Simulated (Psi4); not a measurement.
# C3H7Br (1-bromopropane): CAM-B3LYP/def2-SVP

Aim: the vertical singlet–triplet gap of C3H7Br (1-bromopropane) at CAM-B3LYP/def2-SVP, from 2 runs. 

The results are computed with Psi4 1.11.

1 further run of the same task is left out (set aside as unsound or not needed).

**1. Starting point**

C3H7Br has 11 atoms, charge 0, and is taken as a singlet. SMILES: `CCCBr`. Geometry: relaxed at PBE0-D4/def2-TZVP. This is one conformer, not always the lowest.

Bond lengths: C1–C2 1.517 Å, C2–C3 1.510 Å, C3–Br4 1.953 Å, C1–H5 1.092 Å, C1–H6 1.092 Å, C1–H7 1.093 Å, C2–H8 1.094 Å, C2–H9 1.098 Å, C3–H10 1.089 Å, C3–H11 1.088 Å. Some angles: C1–C2–C3 114.2°, C2–C3–Br4 112.5°, C1–C2–H8 110.4°, C1–C2–H9 109.7°, C3–C2–H8 109.3°, C3–C2–H9 106.4°, C2–C1–H5 111.0°, C2–C1–H6 110.9°, C2–C1–H7 111.1°, C2–C3–H10 112.1°.

**2. The energy at CAM-B3LYP/def2-SVP**

The input, job.inp:

```
memory 1600 MB

molecule {
  0 1
  C     -1.04955389     2.22288484     0.32994618
  C     -0.43973927    -0.48792729     1.03613683
  C      1.41956226    -1.76387036    -0.71148189
  Br     0.08050233    -2.20190888    -4.12262651
  H     -1.92846551     2.32228443    -1.53370172
  H     -2.34855163     3.06419091     1.69395050
  H      0.66027031     3.38242079     0.28534864
  H     -2.16940559    -1.61533789     1.13156800
  H      0.40175577    -0.54461907     2.93096522
  H      3.14544913    -0.66575051    -0.94391820
  H      1.89841886    -3.66115539    -0.08069131
  units bohr
  symmetry c1
  no_reorient
  no_com
}

set globals {
  basis def2-SVP
  puream true
  e_convergence 1e-09
  d_convergence 1e-08
  scf_type pk
  dft_radial_points 99
  dft_spherical_points 590
}

e, wfn = energy("cam-b3lyp", return_wfn=True)
oeprop(wfn, "MAYER_INDICES", "LOWDIN_CHARGES", "MULLIKEN_CHARGES", title="CAM-B3LYP")
print_variables()
```

Command:

```
$ psi4 -i job.inp -o job.out -n 1
```

job.out, shortened:

```text
[...]
  Running in c1 symmetry.
[...]
  Nuclear repulsion =  245.542620496683469
[...]
  Multiplicity = 1
[...]
  Nalpha       = 30
  Nbeta        = 30
[...]
    Number of basis functions: 109
[...]
   @RKS iter   1: -2691.91557739717973   -1.45827e+00   1.28013e-02 DIIS/ADIIS
[...]
   @RKS iter  12: -2692.34246451396348   -3.18323e-12   2.62266e-09 DIIS
[...]
    Orbital Energies [Eh]
    ---------------------
    Doubly Occupied:
       1A   -482.837358     2A    -62.513433     3A    -56.347590
       4A    -56.343994     5A    -56.343936     6A    -10.309740
       7A    -10.269620     8A    -10.252709     9A     -8.742654
      10A     -6.577795    11A     -6.564989    12A     -6.564769
      13A     -2.693905    14A     -2.690332    15A     -2.690155
      16A     -2.680099    17A     -2.680099    18A     -0.905803
      19A     -0.832662    20A     -0.747977    21A     -0.659591
      22A     -0.543615    23A     -0.534598    24A     -0.492052
      25A     -0.449595    26A     -0.430568    27A     -0.419853
      28A     -0.397440    29A     -0.331438    30A     -0.328950
[...]
  @RKS Final Energy: -2692.34246451396348
   => Energetics <=
    Nuclear Repulsion Energy =            245.5426204966834689
    One-Electron Energy =               -4228.9192348832084463
    Two-Electron Energy =                1376.0350682874386621
    DFT Exchange-Correlation Energy =     -85.0009184148772903
    Empirical Dispersion Energy =           0.0000000000000000
    VV10 Nonlocal Energy =                  0.0000000000000000
    Total Energy =                      -2692.3424645139634777
[...]
 Multipole Moments:
 ------------------------------------------------------------------------------------
     Multipole            Electronic (a.u.)      Nuclear  (a.u.)        Total (a.u.)
 ------------------------------------------------------------------------------------
 L = 1.  Multiply by 2.5417464519 to convert [e a0] to [Debye]
 Dipole X            :         -1.8554740            2.0586675            0.2031935
 Dipole Y            :         75.0908964          -74.9582544            0.1326420
 Dipole Z            :        137.6119963         -136.8808000            0.7311963
 Magnitude           :                                                    0.7704087
[...]
  Mulliken Charges: (a.u.)
   Center  Symbol    Alpha    Beta     Spin     Total
       1     C     3.00364  3.00364  0.00000 -0.00727
       2     C     3.00414  3.00414  0.00000 -0.00827
       3     C     3.02019  3.02019  0.00000 -0.04038
       4    BR    17.57905 17.57905  0.00000 -0.15811
       5     H     0.48530  0.48530  0.00000  0.02940
       6     H     0.49083  0.49083  0.00000  0.01833
       7     H     0.49487  0.49487  0.00000  0.01025
       8     H     0.48871  0.48871  0.00000  0.02258
       9     H     0.49186  0.49186  0.00000  0.01628
      10     H     0.47147  0.47147  0.00000  0.05706
      11     H     0.46994  0.46994  0.00000  0.06012
[...]
```

Run time: 33 s. Hardware: 1 thread of Intel Xeon Platinum 8488C (Sapphire Rapids), shared host; peak memory 0.74 GiB.

**3. The triplet: energy and gradient at UCAM-B3LYP/def2-SVP**

The input, job.in:

```
memory 1600 MB

molecule molecule1 {
  0 3
  C     -0.555400     1.176300     0.174600
  C     -0.232700    -0.258200     0.548300
  C      0.751200    -0.933400    -0.376500
  Br     0.042600    -1.165200    -2.181600
  H     -1.020500     1.228900    -0.811600
  H     -1.242800     1.621500     0.896400
  H      0.349400     1.789900     0.151000
  H     -1.148000    -0.854800     0.598800
  H      0.212600    -0.288200     1.551000
  H      1.664500    -0.352300    -0.499500
  H      1.004600    -1.937400    -0.042700
  symmetry c1
  no_reorient
  no_com
}

set {
  reference            uks
  puream               true
  e_convergence        1e-09
  d_convergence        1e-08
  scf_type             pk
  dft_radial_points    99
  dft_spherical_points 590
  maxiter              200
}

result, w = gradient('cam-b3lyp/def2-SVP', return_wfn=True)
oeprop(w, 'MULLIKEN_CHARGES', 'MAYER_INDICES', 'QUADRUPOLE')
print_variables()
```

Command:

```
$ psi4 -i job.in -o job.out -n 1
```

job.out, shortened:

```text
[...]
  Running in c1 symmetry.
[...]
  Nuclear repulsion =  245.542620113147109
[...]
  Multiplicity = 3
[...]
  Nalpha       = 31
  Nbeta        = 29
[...]
    Number of basis functions: 109
[...]
   @UKS iter   1: -2691.65281833438212   -1.19551e+00   1.28873e-02 ADIIS/DIIS
[...]
   @UKS iter  22: -2692.12381925715044   -1.36424e-12   5.96973e-09 DIIS
[...]
   @S^2 Observed:                2.004275867E+00
[...]
  @UKS Final Energy: -2692.12381925715044
   => Energetics <=
    Nuclear Repulsion Energy =            245.5426201131471089
    One-Electron Energy =               -4227.5226558740932887
    Two-Electron Energy =                1374.8791375196788067
    DFT Exchange-Correlation Energy =     -85.0229210158833837
    Empirical Dispersion Energy =           0.0000000000000000
    VV10 Nonlocal Energy =                  0.0000000000000000
    Total Energy =                      -2692.1238192571504442
[...]
  -Total Gradient:
     Atom            X                  Y                   Z
    ------   -----------------  -----------------  -----------------
       1       -0.000756432079     0.003148761425    -0.002003478785
       2       -0.012195562974     0.001975951184    -0.004806062236
       3       -0.029558705846    -0.026898207874    -0.116352755638
       4        0.048062505006     0.019201011729     0.126758465191
       5        0.003068644316    -0.001437599831     0.005898190604
       6        0.003887430885    -0.003219581209    -0.002791589073
       7       -0.004560182692    -0.003226546121     0.000117819681
       8        0.007394060053     0.003313985063    -0.000004242260
       9        0.004643234439    -0.002614977754    -0.007581205220
      10       -0.012684967193    -0.002238453589     0.001750716611
      11       -0.007298972138     0.011995236324    -0.000979410495
[...]
```

Wall time 96 s (1 thread of Intel Xeon Platinum 8488C (Sapphire Rapids), shared host); peak memory 0.74 GiB.

**4. Outcome**

Level: CAM-B3LYP/def2-SVP.

```
                                        quantity           value
                           singlet: total energy  -2692.34246 Eh
                          singlet: dipole moment          1.96 D
                            singlet: HOMO energy        -8.95 eV
                            singlet: LUMO energy         1.70 eV
                          singlet: HOMO–LUMO gap        10.65 eV
                           triplet: total energy  -2692.12382 Eh
                          triplet: dipole moment          0.11 D
     triplet: HOMO energy (highest over α and β)        -3.29 eV
                                   triplet: ⟨S²⟩           2.004
               triplet: largest force on an atom      7.041 eV/Å
vertical energy of the triplet above the singlet        5.950 eV
```

What this shows: At this shape the triplet lies 5.95 eV (137 kcal/mol) above the singlet.
